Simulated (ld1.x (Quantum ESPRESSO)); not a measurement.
# Ac: generating and testing an ultrasoft potential

Aim: build the potential from the settings below, then test how well it stands in for the atom: other configurations, scattering, ghost states and the plane-wave cutoff that it needs.

Program: ld1.x (Quantum ESPRESSO) 7.5. Reference atom: PBE, scalar-relativistic, spherical and spin-unpolarised. All values are calculated.

## Step 1: The atom and the settings

Typed settings, in words:

| Property | Result |
| --- | --- |
| element | actinium (Ac, Z = 89) |
| type | ultrasoft |
| frozen core | [Xe] 4f14 5d10 |
| valence charge | 11 |
| reference configuration | 5f0 6s2 6p6 6d1 7s1 7p0 (charge +1) |
| partial waves | 6s (bound): rcut 2.50, rcutus 3.00 bohr; 7s (bound): rcut 2.50, rcutus 3.00 bohr; 6p (bound): rcut 2.70, rcutus 3.40 bohr; 7p (bound, empty): rcut 2.70, rcutus 3.40 bohr; 6d (bound): rcut 2.10, rcutus 2.60 bohr; 6d channel at 3.25 Ry: rcut 2.10, rcutus 2.60 bohr; 5f (bound, empty): rcut 1.65, rcutus 2.20 bohr; 5f channel at 0.35 Ry: rcut 1.65, rcutus 2.20 bohr |
| local potential | all-electron potential smoothed inside 1.95 bohr (lloc = -2) |
| core correction | Bessel-smoothed model core, default radius (core density twice the valence density) |
| augmentation charge | built from norm-conserving waves at rcut, not smoothed further |

The outer shells as boxes (Hund's rule for the drawing; the calculation is spin-unpolarised):

```
[Xe] core
4f [↑↓][↑↓][↑↓][↑↓][↑↓][↑↓][↑↓]
5d [↑↓][↑↓][↑↓][↑↓][↑↓]
5f [  ][  ][  ][  ][  ][  ][  ]
6s [↑↓]
6p [↑↓][↑↓][↑↓]
6d [↑ ][  ][  ][  ][  ]
7s [↑ ]
7p [  ][  ][  ]
```

## Step 2: The generation run

File Ac.in:

```
 &input
   title='Ac', zed=89., rel=1, dft='PBE', iswitch=3,
   config='[Rn] 5f0 6d1 7s1 7p0',
   nld=4, rlderiv=3.70, eminld=-5.0, emaxld=5.0, deld=0.02
 /
 &inputp
   pseudotype=3, tm=.true., lloc=-2, rcloc=1.95,
   nlcc=.true., new_core_ps=.true.,
   file_pseudopw='Ac.UPF', file_wfcaegen='ae.wfc', file_wfcncgen='nc.wfc', file_beta='beta', file_chi='chi', file_wfcusgen='us.wfc'
 /
8
6S  1  0   2.00   0.00  2.50  3.00  0.0
7S  2  0   1.00   0.00  2.50  3.00  0.0
6P  2  1   6.00   0.00  2.70  3.40  0.0
7P  3  1   0.00   0.00  2.70  3.40  0.0
6D  3  2   1.00   0.00  2.10  2.60  0.0
6D  3  2   0.00   3.25  2.10  2.60  0.0
5F  4  3   0.00   0.00  1.65  2.20  0.0
5F  4  3   0.00   0.35  1.65  2.20  0.0
 &test
   configts(1)='5f0 6s2 6p6 6d1 7s1 7p0'
 /
```

On the command line:

```
$ ld1.x < Ac.in > Ac.out
```

Output in Ac.out (without the banner and most projector matrices):

```text
     Program LD1 v.7.5
     --------------------------- All-electron run ----------------------------

     Ac
     scalar relativistic calculation

     atomic number is 89.00
     dft =PBE   lsd =0 sic =0 latt =0  beta=0.20 tr2=1.0E-14
     Exchange-correlation= PBE
                           (   1   4   3   4   0   0   0)
     mesh =1289 r(mesh) = 100.62127 a.u. xmin = -7.00 dx = 0.01250
     1 Ry =  13.60569312 eV, c = 137.03599908

     n l     nl                  e(Ry)          e(Ha)          e(eV)
     1 0     1S 1( 2.00)     -7873.9469     -3936.9734   -107130.5050
     2 0     2S 1( 2.00)     -1453.9216      -726.9608    -19781.6110
     2 1     2P 1( 6.00)     -1220.3546      -610.1773    -16603.7697
     3 0     3S 1( 2.00)      -362.8824      -181.4412     -4937.2672
     3 1     3P 1( 6.00)      -297.5054      -148.7527     -4047.7677
     4 0     4S 1( 2.00)       -90.4910       -45.2455     -1231.1922
     4 1     4P 1( 6.00)       -69.1188       -34.5594      -940.4088
     3 2     3D 1(10.00)      -238.0506      -119.0253     -3238.8430
     5 0     5S 1( 2.00)       -19.7421        -9.8711      -268.6052
     5 1     5P 1( 6.00)       -13.2996        -6.6498      -180.9506
     4 2     4D 1(10.00)       -46.6771       -23.3385      -635.0741
     6 0     6S 1( 2.00)        -3.4081        -1.7041       -46.3699
     5 2     5D 1(10.00)        -6.3162        -3.1581       -85.9369
     4 3     4F 1(14.00)       -22.5339       -11.2670      -306.5896
     6 1     6P 1( 6.00)        -1.9017        -0.9508       -25.8735
     5 3     5F 1( 0.00)        -0.4113        -0.2056        -5.5956
     6 2     6D 1( 1.00)        -0.5474        -0.2737        -7.4472
     7 0     7S 1( 1.00)        -0.6374        -0.3187        -8.6719
     7 1     7P 1( 0.00)        -0.3779        -0.1889        -5.1411

     final scf error:  2.8E-15 reached in  31 iterations

     Etot =  -51407.302174 Ry,  -25703.651087 Ha, -699431.977666 eV

     Ekin =   59734.904844 Ry,   29867.452422 Ha,  812734.784038 eV
     Encl = -129486.194831 Ry,  -64743.097415 Ha,-1761749.430532 eV
     Eh   =   19233.290996 Ry,    9616.645498 Ha,  261682.255032 eV
     Exc  =    -889.303183 Ry,    -444.651592 Ha,  -12099.586204 eV

     normalization and overlap integrals

     s(1S/1S) =  1.000000  <r> =   0.0143  <r2> =    0.0003  r(max) =   0.0086
     s(2S/2S) =  1.000000  <r> =   0.0602  <r2> =    0.0043  r(max) =   0.0510
     s(2P/2P) =  1.000000  <r> =   0.0556  <r2> =    0.0038  r(max) =   0.0428
     s(3S/3S) =  1.000000  <r> =   0.1552  <r2> =    0.0276  r(max) =   0.1439
     s(3P/3P) =  1.000000  <r> =   0.1588  <r2> =    0.0293  r(max) =   0.1457
     s(4S/4S) =  1.000000  <r> =   0.3376  <r2> =    0.1286  r(max) =   0.3203
     s(4P/4P) =  1.000000  <r> =   0.3625  <r2> =    0.1492  r(max) =   0.3409
     s(3D/3D) =  1.000000  <r> =   0.1442  <r2> =    0.0243  r(max) =   0.1193
     s(5S/5S) =  1.000000  <r> =   0.7139  <r2> =    0.5696  r(max) =   0.6780
     s(5P/5P) =  1.000000  <r> =   0.8046  <r2> =    0.7266  r(max) =   0.7493
     s(4D/4D) =  1.000000  <r> =   0.3773  <r2> =    0.1639  r(max) =   0.3452
     s(6S/6S) =  1.000000  <r> =   1.5989  <r2> =    2.8549  r(max) =   1.4533
     s(5D/5D) =  1.000000  <r> =   0.9606  <r2> =    1.0492  r(max) =   0.8597
     s(4F/4F) =  1.000000  <r> =   0.3787  <r2> =    0.1688  r(max) =   0.3009
     s(6P/6P) =  1.000000  <r> =   1.9681  <r2> =    4.3548  r(max) =   1.7531
     s(5F/5F) =  1.000000  <r> =   1.9274  <r2> =    4.8450  r(max) =   1.2509
     s(6D/6D) =  1.000000  <r> =   3.1907  <r2> =   11.7943  r(max) =   2.5507
     s(7S/7S) =  1.000000  <r> =   4.0105  <r2> =   17.9794  r(max) =   3.5746
     s(7P/7P) =  1.000000  <r> =   5.2970  <r2> =   31.3655  r(max) =   4.7061

     ------------------------ End of All-electron run ------------------------

     --------------------- Generating US pseudopotential ---------------------

      Generating local potential from pseudized AE potential:
      Matching radius rcloc =   1.9500
      Enforcing V''(0)=0 (lloc=-2)

      Local pseudo, rcloc= 1.937 Estimated cut-off energy=     8.35 Ry

      Computing core charge for nlcc:

       r > 1.30 : true rho core
      Core charge pseudized with two Bessel functions
      Integrated core pseudo-charge :  24.31

      Wfc   6S  rcut= 2.488  Using Troullier-Martins method
      Wfc-us  6S rcutus= 2.963  Estimated cut-off energy=     6.61 Ry

      Wfc   7S  rcut= 2.488  Using Troullier-Martins method
      Wfc-us  7S rcutus= 2.963  Estimated cut-off energy=    13.47 Ry

      Wfc   6P  rcut= 2.681  Using Troullier-Martins method
      Wfc-us  6P rcutus= 3.358  Estimated cut-off energy=     7.77 Ry

      Wfc   7P  rcut= 2.681  Using Troullier-Martins method
      Wfc-us  7P rcutus= 3.358  Estimated cut-off energy=    14.54 Ry

      Wfc   6D  rcut= 2.088  Using Troullier-Martins method
      Wfc-us  6D rcutus= 2.615  Estimated cut-off energy=    16.24 Ry

      Wfc   6D  rcut= 2.088  Using Troullier-Martins method
      Wfc-us  6D rcutus= 2.615  Estimated cut-off energy=    29.63 Ry

      Wfc   5F  rcut= 1.668  Using Troullier-Martins method
      Wfc-us  5F rcutus= 2.195  Estimated cut-off energy=    32.58 Ry

      Wfc   5F  rcut= 1.668  Using Troullier-Martins method
      Wfc-us  5F rcutus= 2.195  Estimated cut-off energy=    41.48 Ry

     ------------------- End of pseudopotential generation -------------------

     [... the all-electron block is printed once more ...]


     Computing logarithmic derivative in   3.68818

       Warning: n=1, l=0 expected 0 nodes, found 1
       Setting wfc to zero for this iteration
       (This warning will only be printed once per wavefunction)

       Warning: n=2, l=1 expected 0 nodes, found 1
       Setting wfc to zero for this iteration
       (This warning will only be printed once per wavefunction)

     Computing logarithmic derivative in   3.68818
     Computing the partial wave expansion
     R is outside the sphere for l=    0 j= 0.00
     R is outside the sphere for l=    0 j= 0.00
     R is outside the sphere for l=    1 j= 0.00
     R is outside the sphere for l=    1 j= 0.00
     R is outside the sphere for l=    2 j= 0.00
     R is outside the sphere for l=    2 j= 0.00
     R is outside the sphere for l=    3 j= 0.00
     R is outside the sphere for l=    3 j= 0.00

     ---------------------- Testing the pseudopotential ----------------------

     Ac
     scalar relativistic calculation

     atomic number is 89.00   valence charge is 11.00
     dft =PBE   lsd =0 sic =0 latt =0  beta=0.20 tr2=1.0E-14
     mesh =1289 r(mesh) = 100.62127 xmin = -7.00 dx = 0.01250

     n l     nl             e AE (Ry)        e PS (Ry)    De AE-PS (Ry)
     4 3     5F   1( 0.00)       -0.41127       -0.49321        0.08194  !
     1 0     6S   1( 2.00)       -3.40813       -3.49997        0.09184  !
     2 1     6P   1( 6.00)       -1.90167       -1.97676        0.07510  !
     3 2     6D   1( 1.00)       -0.54736       -0.59496        0.04760  !
     2 0     7S   1( 1.00)       -0.63738       -0.53947       -0.09790  !
     3 1     7P   1( 0.00)       -0.37786       -0.36033       -0.01754  !

     eps = 8.2E-15  iter = 19

     Etot =  -51407.302174 Ry,  -25703.651087 Ha, -699431.977666 eV
     Etotps =  -119.576186 Ry,     -59.788093 Ha,   -1626.916898 eV

     Ekin =      10.805119 Ry,       5.402559 Ha,     147.011128 eV
     Encl =    -110.112001 Ry,     -55.056000 Ha,   -1498.150094 eV
     Ehrt =      40.974183 Ry,      20.487092 Ha,     557.482165 eV
     Ecxc =     -70.218219 Ry,     -35.109110 Ha,    -955.367542 eV
     (Ecc =     -60.134249 Ry,     -30.067124 Ha,    -818.168138 eV)
     Epseu=       8.974732 Ry,       4.487366 Ha,     122.107445 eV

     ---------------------- End of pseudopotential test ----------------------
```

Run time: 4.3 s. Hardware: 1 thread of Neoverse-V1, shared host. This counts the later configuration tests of the new file too.

Partial waves on a coarse radial grid (AE all-electron, PS pseudo):

```
r (bohr)    7s AE    7s PS    5f AE   5f PS
   0.170  -0.0021   0.2493  -0.2639  0.0005
   0.340   0.0615   0.4738  -0.2611  0.0082
   0.510  -0.1748   0.6517   0.0772  0.0375
   0.680  -0.1405   0.7677   0.3952  0.1022
   0.850   0.0444   0.8139   0.6005  0.2061
   1.020   0.2107   0.7911   0.7053  0.3376
   1.190   0.2936   0.7076   0.7428  0.4722
   1.360   0.2925   0.5773   0.7403  0.5815
   1.530   0.2301   0.4177   0.7154  0.6453
   1.700   0.1307   0.2465   0.6783  0.6587
   1.870   0.0150   0.0791   0.6353  0.6337
   2.040  -0.1027  -0.0730   0.5900  0.5904
   2.210  -0.2128  -0.2031   0.5450  0.5450
   2.380  -0.3102  -0.3094   0.5017  0.5017
   2.550  -0.3923  -0.3937   0.4609  0.4609
   2.720  -0.4586  -0.4593   0.4230  0.4230
   2.890  -0.5098  -0.5099   0.3881  0.3881
   3.060  -0.5469  -0.5469   0.3561  0.3561
   3.230  -0.5717  -0.5717   0.3268  0.3268
   3.400  -0.5856  -0.5856   0.3001  0.3001
   3.570  -0.5903  -0.5903   0.2757  0.2757
   3.740  -0.5871  -0.5871   0.2534  0.2534
   3.910  -0.5777  -0.5777   0.2330  0.2330
   4.080  -0.5629  -0.5629   0.2142  0.2142
   4.250  -0.5442  -0.5442   0.1970  0.1970
   4.420  -0.5223  -0.5223   0.1811  0.1811
```

(Continued in part 2 of 2.)
